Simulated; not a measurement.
# Monolayer of MoSe2, 75 atoms, part 3 of 3

PAW. Earlier steps stand in the parts before.

**4. r²SCAN on the same atoms**

in.yaml reads:

```yaml
crystal:
  lattice:
    - [16.337494, 0.000000, 0.000000]
    - [-8.168747, 14.148684, 0.000000]
    - [0.000000, 0.000000, 18.000000]
  atoms:
    - { symbol: Mo, position: [0.066667, 0.133333, 0.500000] }
    - { symbol: Mo, position: [0.066667, 0.333333, 0.500000] }
    - { symbol: Mo, position: [0.066667, 0.533333, 0.500000] }
    - { symbol: Mo, position: [0.066667, 0.733333, 0.500000] }
    - { symbol: Mo, position: [0.066667, 0.933333, 0.500000] }
    - { symbol: Mo, position: [0.266667, 0.133333, 0.500000] }
    - { symbol: Mo, position: [0.266667, 0.333333, 0.500000] }
    - { symbol: Mo, position: [0.266667, 0.533333, 0.500000] }
    - { symbol: Mo, position: [0.266667, 0.733333, 0.500000] }
    - { symbol: Mo, position: [0.266667, 0.933333, 0.500000] }
    - { symbol: Mo, position: [0.466667, 0.133333, 0.500000] }
    - { symbol: Mo, position: [0.466667, 0.333333, 0.500000] }
    - { symbol: Mo, position: [0.466667, 0.533333, 0.500000] }
    - { symbol: Mo, position: [0.466667, 0.733333, 0.500000] }
    - { symbol: Mo, position: [0.466667, 0.933333, 0.500000] }
    - { symbol: Mo, position: [0.666667, 0.133333, 0.500000] }
    - { symbol: Mo, position: [0.666667, 0.333333, 0.500000] }
    - { symbol: Mo, position: [0.666667, 0.533333, 0.500000] }
    - { symbol: Mo, position: [0.666667, 0.733333, 0.500000] }
    - { symbol: Mo, position: [0.666667, 0.933333, 0.500000] }
    - { symbol: Mo, position: [0.866667, 0.133333, 0.500000] }
    - { symbol: Mo, position: [0.866667, 0.333333, 0.500000] }
    - { symbol: Mo, position: [0.866667, 0.533333, 0.500000] }
    - { symbol: Mo, position: [0.866667, 0.733333, 0.500000] }
    - { symbol: Mo, position: [0.866667, 0.933333, 0.500000] }
    - { symbol: Se, position: [0.133333, 0.066667, 0.592395] }
    - { symbol: Se, position: [0.133333, 0.266667, 0.592395] }
    - { symbol: Se, position: [0.133333, 0.466667, 0.592395] }
    - { symbol: Se, position: [0.133333, 0.666667, 0.592395] }
    - { symbol: Se, position: [0.133333, 0.866667, 0.592395] }
    - { symbol: Se, position: [0.333333, 0.066667, 0.592395] }
    - { symbol: Se, position: [0.333333, 0.266667, 0.592395] }
    - { symbol: Se, position: [0.333333, 0.466667, 0.592395] }
    - { symbol: Se, position: [0.333333, 0.666667, 0.592395] }
    - { symbol: Se, position: [0.333333, 0.866667, 0.592395] }
    - { symbol: Se, position: [0.533333, 0.066667, 0.592395] }
    - { symbol: Se, position: [0.533333, 0.266667, 0.592395] }
    - { symbol: Se, position: [0.533333, 0.466667, 0.592395] }
    - { symbol: Se, position: [0.533333, 0.666667, 0.592395] }
    - { symbol: Se, position: [0.533333, 0.866667, 0.592395] }
    - { symbol: Se, position: [0.733333, 0.066667, 0.592395] }
    - { symbol: Se, position: [0.733333, 0.266667, 0.592395] }
    - { symbol: Se, position: [0.733333, 0.466667, 0.592395] }
    - { symbol: Se, position: [0.733333, 0.666667, 0.592395] }
    - { symbol: Se, position: [0.733333, 0.866667, 0.592395] }
    - { symbol: Se, position: [0.933333, 0.066667, 0.592395] }
    - { symbol: Se, position: [0.933333, 0.266667, 0.592395] }
    - { symbol: Se, position: [0.933333, 0.466667, 0.592395] }
    - { symbol: Se, position: [0.933333, 0.666667, 0.592395] }
    - { symbol: Se, position: [0.933333, 0.866667, 0.592395] }
    - { symbol: Se, position: [0.133333, 0.066667, 0.407605] }
    - { symbol: Se, position: [0.133333, 0.266667, 0.407605] }
    - { symbol: Se, position: [0.133333, 0.466667, 0.407605] }
    - { symbol: Se, position: [0.133333, 0.666667, 0.407605] }
    - { symbol: Se, position: [0.133333, 0.866667, 0.407605] }
    - { symbol: Se, position: [0.333333, 0.066667, 0.407605] }
    - { symbol: Se, position: [0.333333, 0.266667, 0.407605] }
    - { symbol: Se, position: [0.333333, 0.466667, 0.407605] }
    - { symbol: Se, position: [0.333333, 0.666667, 0.407605] }
    - { symbol: Se, position: [0.333333, 0.866667, 0.407605] }
    - { symbol: Se, position: [0.533333, 0.066667, 0.407605] }
    - { symbol: Se, position: [0.533333, 0.266667, 0.407605] }
    - { symbol: Se, position: [0.533333, 0.466667, 0.407605] }
    - { symbol: Se, position: [0.533333, 0.666667, 0.407605] }
    - { symbol: Se, position: [0.533333, 0.866667, 0.407605] }
    - { symbol: Se, position: [0.733333, 0.066667, 0.407605] }
    - { symbol: Se, position: [0.733333, 0.266667, 0.407605] }
    - { symbol: Se, position: [0.733333, 0.466667, 0.407605] }
    - { symbol: Se, position: [0.733333, 0.666667, 0.407605] }
    - { symbol: Se, position: [0.733333, 0.866667, 0.407605] }
    - { symbol: Se, position: [0.933333, 0.066667, 0.407605] }
    - { symbol: Se, position: [0.933333, 0.266667, 0.407605] }
    - { symbol: Se, position: [0.933333, 0.466667, 0.407605] }
    - { symbol: Se, position: [0.933333, 0.666667, 0.407605] }
    - { symbol: Se, position: [0.933333, 0.866667, 0.407605] }
kpoints:
  mp_grid: { grid: [1, 1, 1] }
hamiltonian:
  xc: r2scan
scf:
  occupations: { method: fermi_dirac, width: 0.01 }
output:
  forces: true
  eigenvalues: true
  populations: true
  eigenstates: { kpoints: [[0, 0, 0]], e_range: [-6.0, 6.0], localisation: true }
```

The log of the run:

```text
Pseudopotentials: kind: paw
Functional definition: r2SCAN
  parameter k0 = 0.174
  parameter k1 = 0.065
  parameter a1 = 4.9479
  exchange = r2scan_x(k0 = k0, k1 = k1, a1 = a1)
  correlation = r2scan_c
Crystal: 75 atoms, lattice volume = 4160.773 Å³
Basis set: ecut = 500 eV, 105671 PW (Γ), exchange–correlation on 480×480×540 points (64 copies of the dense FFT grid, shifted against one another)
Bands: 690, of which v1, the nominal top of the filled ones, is band 575 counted from 1 (574 counted from 0)
Symmetry: 300 space group operations
Space group: P-6m2 (ITA 187), of the structure as read, at distance tolerance 1.6e-4 Å
k-points: 1
Non-local potential: Mo, projectors of the file, l = 0: 3, l = 1: 2, l = 2: 2, l = 3: 1
Non-local potential: Se, projectors of the file, l = 0: 2, l = 1: 2, l = 2: 3, l = 3: 1
PAW form: soft (Blöchl's): semilocal exchange-correlation on the pseudo side does not see the compensation charge
PAW frozen core: Mo, regenerated for the run's functional (the file was generated under x = pbe(κ = 0.804, μ = 0.2195149727645171), c = pbe(β = 0.06672455060314922))
PAW frozen core: Se, regenerated for the run's functional (the file was generated under x = pbe(κ = 0.804, μ = 0.2195149727645171), c = pbe(β = 0.06672455060314922))
PAW one-centre angular grid: Mo, 590 points (default); XC on 160 Gauss nodes
PAW one-centre angular grid: Se, 590 points (default); XC on 160 Gauss nodes
Initial density: superposition of atomic densities (neutral atoms: chi_scale 0, normalization atom), corrected by the library's trained network
Initial wavefunctions: pseudopotential atomic-orbital guess
Functional: x = r2scan, c = r2scan; τ floored in thin density (d = 2e-4 eV/Å³)
SCF iter   1: F=—  HF=-398150.143021 eV  |F-HF|=—  |Δ(HF+E_count)|=         —  Δρ=7.48e-3  dr2=5.01e0  dr2_τ=8.36e-1  ethr=1.77e-3  ⟨swp⟩=7.0  Hψ=2355  notcnv=0  defer=50
preconditioner: auto → Resta (q_TF=auto, 2.202 Å⁻¹)  ε∞=3.0  [insulator: Δε(μ)=1.968 eV  Ē_g=8.707 eV  σ=0.010 eV  W_gap=1.00  n_scr=768 (ndim 8)  ℏωp=12.2 eV  f_vac=0.627  D(μ)=0.00/eV (n_scr^D=0)  ε∞_Penn≈3.0  vacuum switching on, ρ_ref=5.5e-3 e/Å³]
SCF iter   2: F=—  HF=-398151.000997 eV  |F-HF|=—  |Δ(HF+E_count)|=   8.58e-1  Δρ=6.00e-3  dr2=3.86e0  dr2_τ=5.15e-1  ethr=4.35e-4  ⟨swp⟩=4.0  Hψ=1573  notcnv=0  defer=97
SCF iter   3: F=—  HF=-398150.544368 eV  |F-HF|=—  |Δ(HF+E_count)|=   4.57e-1  Δρ=2.07e-3  dr2=5.84e-2  dr2_τ=4.66e-3  ethr=3.36e-4  ⟨swp⟩=2.0  Hψ=785  notcnv=0  defer=97
SCF iter   4: F=—  HF=-398150.639147 eV  |F-HF|=—  |Δ(HF+E_count)|=   9.48e-2  Δρ=2.68e-4  dr2=5.33e-3  dr2_τ=3.68e-4  ethr=5.08e-6  ⟨swp⟩=3.0  Hψ=1020  notcnv=0  defer=97
SCF iter   5: F=—  HF=-398150.636601 eV  |F-HF|=—  |Δ(HF+E_count)|=   2.55e-3  Δρ=6.59e-5  dr2=2.03e-4  dr2_τ=1.05e-5  ethr=4.63e-7  ⟨swp⟩=3.0  Hψ=816  notcnv=0  defer=97
SCF iter   6: F=—  HF=-398150.636932 eV  |F-HF|=—  |Δ(HF+E_count)|=   3.32e-4  Δρ=1.69e-5  dr2=8.39e-6  dr2_τ=5.77e-7  ethr=1.77e-8  ⟨swp⟩=3.0  Hψ=819  notcnv=0  defer=97
SCF iter   7: F=—  HF=-398150.638502 eV  |F-HF|=—  |Δ(HF+E_count)|=   1.57e-3  Δρ=2.73e-6  dr2=4.33e-7  dr2_τ=2.12e-8  ethr=7.30e-10  ⟨swp⟩=5.0  Hψ=1488  notcnv=0  defer=91
SCF iter   8: F=-398150.638503 eV  HF=-398150.638503 eV  |F-HF|=1.94e-8  |Δ(HF+E_count)|=   9.54e-7  Δρ=9.64e-7  dr2=8.59e-8  dr2_τ=4.15e-9  ethr=8.70e-12  ⟨swp⟩=14.0  Hψ=3636  notcnv=0
SCF 1 converged in 8 iterations: F = -398150.638503 eV  dr2 = 8.59e-8
NSCF: frozen V_eff on 1 k-points
SCF converged after 8 iterations
Free energy (F): -398150.638503 eV
Harris-Foulkes:  -398150.638503 eV  (|F-HF|=1.94e-8)
Internal energy: -398150.638503 eV  (E = F + TS)
E sigma→0 (E₀):  -398150.638503 eV
Fermi energy:    1.620075 eV
--- Per-component energies (eV) ---
  E_band       = -34070.984012
  E_kinetic    = 17004.291418
  E_local      = -932074.215372  (includes V_loc(G=0)·N_el)
  E_nonlocal   = -26190.584755
  E_hartree    = 455757.603330
  E_xc         = -9407.619822
  E_vxc        = -11738.456411  (∫ρ·V_xc dr)
  E_paw        = -176686.270289  (= ΣΔE_a)
  E_vpaw       = 6724.449512  (= ΣTr[D̂ρ^β])
  E_aug_tail   = -0.010037  (compensation charges beyond the density's cutoff)
  E_vtau       = 688.358252  (kinetic-family band-sum trace: ∫τ·v_τ [+ j·A + Jᵃ·Aᵃ] dr)
  E_ewald      = 273539.935629
  E_core_change = -93.768604  (= ΣΔE_core)
  E_smearing   = -0.000000  (= −TS)
  E_closure    = 0.000000  (closes the sum)
  Σ components = -398150.638503   (vs F -398150.638503, Δ=0.00e0)
--- Forces (eV/Å), atoms counted from 1 ---
  atom   1  Mo     0.00000000    -0.00000000    -0.00000000
  atom   2  Mo     0.00000000     0.00000000    -0.00000000
  atom   3  Mo     0.00000000    -0.00000000    -0.00000000
  atom   4  Mo     0.00000000     0.00000000    -0.00000000
  atom   5  Mo     0.00000000     0.00000000    -0.00000000
  atom   6  Mo     0.00000000     0.00000000     0.00000000
  atom   7  Mo     0.00000000     0.00000000    -0.00000000
  atom   8  Mo     0.00000000     0.00000000    -0.00000000
  atom   9  Mo     0.00000000     0.00000000    -0.00000000
  atom  10  Mo     0.00000000     0.00000000    -0.00000000
  atom  11  Mo     0.00000000     0.00000000    -0.00000000
  atom  12  Mo     0.00000000     0.00000000    -0.00000000
  atom  13  Mo     0.00000000     0.00000000    -0.00000000
  atom  14  Mo     0.00000000     0.00000000    -0.00000000
  atom  15  Mo     0.00000000     0.00000000     0.00000000
  atom  16  Mo     0.00000000     0.00000000    -0.00000000
  atom  17  Mo     0.00000000     0.00000000    -0.00000000
  atom  18  Mo     0.00000000     0.00000000    -0.00000000
  atom  19  Mo     0.00000000     0.00000000    -0.00000000
  atom  20  Mo     0.00000000     0.00000000    -0.00000000
  atom  21  Mo     0.00000000     0.00000000    -0.00000000
  atom  22  Mo     0.00000000     0.00000000    -0.00000000
  atom  23  Mo     0.00000000     0.00000000    -0.00000000
  atom  24  Mo     0.00000000     0.00000000     0.00000000
  atom  25  Mo     0.00000000     0.00000000    -0.00000000
  atom  26  Se    -0.00000000     0.00000000     0.14198447
  atom  27  Se    -0.00000000     0.00000000     0.14198447
  atom  28  Se    -0.00000000     0.00000000     0.14198447
  atom  29  Se     0.00000000     0.00000000     0.14198447
  atom  30  Se    -0.00000000     0.00000000     0.14198447
  atom  31  Se    -0.00000000     0.00000000     0.14198447
  atom  32  Se    -0.00000000     0.00000000     0.14198447
  atom  33  Se    -0.00000000     0.00000000     0.14198447
  atom  34  Se    -0.00000000     0.00000000     0.14198447
  atom  35  Se    -0.00000000     0.00000000     0.14198447
  atom  36  Se    -0.00000000     0.00000000     0.14198447
  atom  37  Se    -0.00000000     0.00000000     0.14198447
  atom  38  Se    -0.00000000     0.00000000     0.14198447
  atom  39  Se    -0.00000000     0.00000000     0.14198447
  atom  40  Se    -0.00000000     0.00000000     0.14198447
  atom  41  Se    -0.00000000     0.00000000     0.14198447
  atom  42  Se    -0.00000000     0.00000000     0.14198447
  atom  43  Se    -0.00000000     0.00000000     0.14198447
  atom  44  Se    -0.00000000     0.00000000     0.14198447
  atom  45  Se    -0.00000000     0.00000000     0.14198447
  atom  46  Se    -0.00000000     0.00000000     0.14198447
  atom  47  Se    -0.00000000     0.00000000     0.14198447
  atom  48  Se    -0.00000000     0.00000000     0.14198447
  atom  49  Se    -0.00000000     0.00000000     0.14198447
  atom  50  Se    -0.00000000     0.00000000     0.14198447
  atom  51  Se     0.00000000    -0.00000000    -0.14198447
  atom  52  Se    -0.00000000    -0.00000000    -0.14198447
  atom  53  Se    -0.00000000    -0.00000000    -0.14198447
  atom  54  Se     0.00000000    -0.00000000    -0.14198447
  atom  55  Se     0.00000000    -0.00000000    -0.14198447
  atom  56  Se     0.00000000    -0.00000000    -0.14198447
  atom  57  Se     0.00000000    -0.00000000    -0.14198447
  atom  58  Se     0.00000000    -0.00000000    -0.14198447
  atom  59  Se     0.00000000    -0.00000000    -0.14198447
  atom  60  Se    -0.00000000    -0.00000000    -0.14198447
  atom  61  Se     0.00000000    -0.00000000    -0.14198447
  atom  62  Se     0.00000000    -0.00000000    -0.14198447
  atom  63  Se     0.00000000    -0.00000000    -0.14198447
  atom  64  Se     0.00000000    -0.00000000    -0.14198447
  atom  65  Se     0.00000000    -0.00000000    -0.14198447
  atom  66  Se    -0.00000000    -0.00000000    -0.14198447
  atom  67  Se     0.00000000    -0.00000000    -0.14198447
  atom  68  Se    -0.00000000    -0.00000000    -0.14198447
  atom  69  Se     0.00000000    -0.00000000    -0.14198447
  atom  70  Se    -0.00000000    -0.00000000    -0.14198447
  atom  71  Se    -0.00000000    -0.00000000    -0.14198447
  atom  72  Se     0.00000000    -0.00000000    -0.14198447
  atom  73  Se     0.00000000    -0.00000000    -0.14198447
  atom  74  Se    -0.00000000    -0.00000000    -0.14198447
  atom  75  Se    -0.00000000    -0.00000000    -0.14198447
  max |Σ_I F_I| component: 2.78e-17 eV/Å
--- Band table (eV) ---
  k-point 0: bands = [... 563 lower levels ..., "0.1709", "0.1709", "0.1709", "0.1709", "0.1709", "0.4761", "0.6059", "0.6059", "0.6059", "0.6059", "0.6059", "0.6059", "2.6342", "2.6342", "2.6342", "2.6342", "2.6342", "2.6342", "2.7825", "2.7825", "2.7825", "2.7825", "2.7825", "2.7825", ... 103 higher levels ...]
--- Löwdin populations: 75 sites ---
  site symbol       q [e]
     0     Mo     13.7293
     1     Mo     13.7293
     2     Mo     13.7293
     3     Mo     13.7293
     4     Mo     13.7293
     5     Mo     13.7293
     6     Mo     13.7293
     7     Mo     13.7293
     8     Mo     13.7293
     9     Mo     13.7293
    10     Mo     13.7293
    11     Mo     13.7293
    12     Mo     13.7293
    13     Mo     13.7293
    14     Mo     13.7293
    15     Mo     13.7293
    16     Mo     13.7293
    17     Mo     13.7293
    18     Mo     13.7293
    19     Mo     13.7293
    20     Mo     13.7293
    21     Mo     13.7293
    22     Mo     13.7293
    23     Mo     13.7293
    24     Mo     13.7293
    25     Se     16.0486
    26     Se     16.0486
    27     Se     16.0486
    28     Se     16.0486
    29     Se     16.0486
    30     Se     16.0486
    31     Se     16.0486
    32     Se     16.0486
    33     Se     16.0486
    34     Se     16.0486
    35     Se     16.0486
    36     Se     16.0486
    37     Se     16.0486
    38     Se     16.0486
    39     Se     16.0486
    40     Se     16.0486
    41     Se     16.0486
    42     Se     16.0486
    43     Se     16.0486
    44     Se     16.0486
    45     Se     16.0486
    46     Se     16.0486
    47     Se     16.0486
    48     Se     16.0486
    49     Se     16.0486
    50     Se     16.0486
    51     Se     16.0486
    52     Se     16.0486
    53     Se     16.0486
    54     Se     16.0486
    55     Se     16.0486
    56     Se     16.0486
    57     Se     16.0486
    58     Se     16.0486
    59     Se     16.0486
    60     Se     16.0486
    61     Se     16.0486
    62     Se     16.0486
    63     Se     16.0486
    64     Se     16.0486
    65     Se     16.0486
    66     Se     16.0486
    67     Se     16.0486
    68     Se     16.0486
    69     Se     16.0486
    70     Se     16.0486
    71     Se     16.0486
    72     Se     16.0486
    73     Se     16.0486
    74     Se     16.0486
  spilling = 0.003773 (of n_electrons = 1150.000000)
```

It took 18 s on 1 × data-centre GPU with 8 threads, shared host; peak host memory 9.2 GiB.

Top filled level 0.606 eV, lowest empty level 2.634 eV: 2.03 eV apart at the Γ point alone.

The states next to the gap (eigenstates.tsv), from the top filled level:

| level (eV) | spin | filling | atoms sharing it | main element | its share | largest atom |
| --- | --- | --- | --- | --- | --- | --- |
| 0.00 | both | 2.00 | 34.6 | Mo | 0.70 | – |
| 0.00 | both | 2.00 | 34.7 | Mo | 0.70 | – |
| 0.00 | both | 2.00 | 35.0 | Mo | 0.70 | – |
| 0.00 | both | 2.00 | 35.1 | Mo | 0.70 | – |
| 0.00 | both | 2.00 | 36.8 | Mo | 0.70 | – |
| 0.00 | both | 2.00 | 37.9 | Mo | 0.70 | – |
| 2.03 | both | 0.00 | 45.1 | Mo | 0.59 | – |
| 2.03 | both | 0.00 | 47.1 | Mo | 0.59 | – |

The top filled level lies 5.71 eV and the lowest empty level 3.69 eV below the vacuum level.

**5. Results**

The summary covers parts 1 to 3.

| level | time | top filled to lowest empty (eV) | top filled below vacuum (eV) | energy (eV/atom) | pressure (GPa) |
| --- | --- | --- | --- | --- | --- |
| PBEsol | 10 s (GPU) | 1.87 | 5.55 | -5249.3307 | 0.02 |
| HSE06 | 3.9 min (GPU) | 2.44 | 5.93 | -5300.3892 | - |
| r²SCAN | 18 s (GPU) | 2.03 | 5.71 | -5308.6752 | - |

**Reading.** At the same k points, PBEsol gives a spacing 0.57 eV smaller and r²SCAN gives a spacing 0.42 eV smaller than the 2.44 eV of HSE06. Exact exchange costs time: HSE06 ran about 23 times as long as PBEsol on the same kind of device. Spin–orbit coupling is left out, which matters for the band edges of the heavier elements here. With one k point the spacing samples only the states that fold onto it, so it can exceed the gap over the zone.
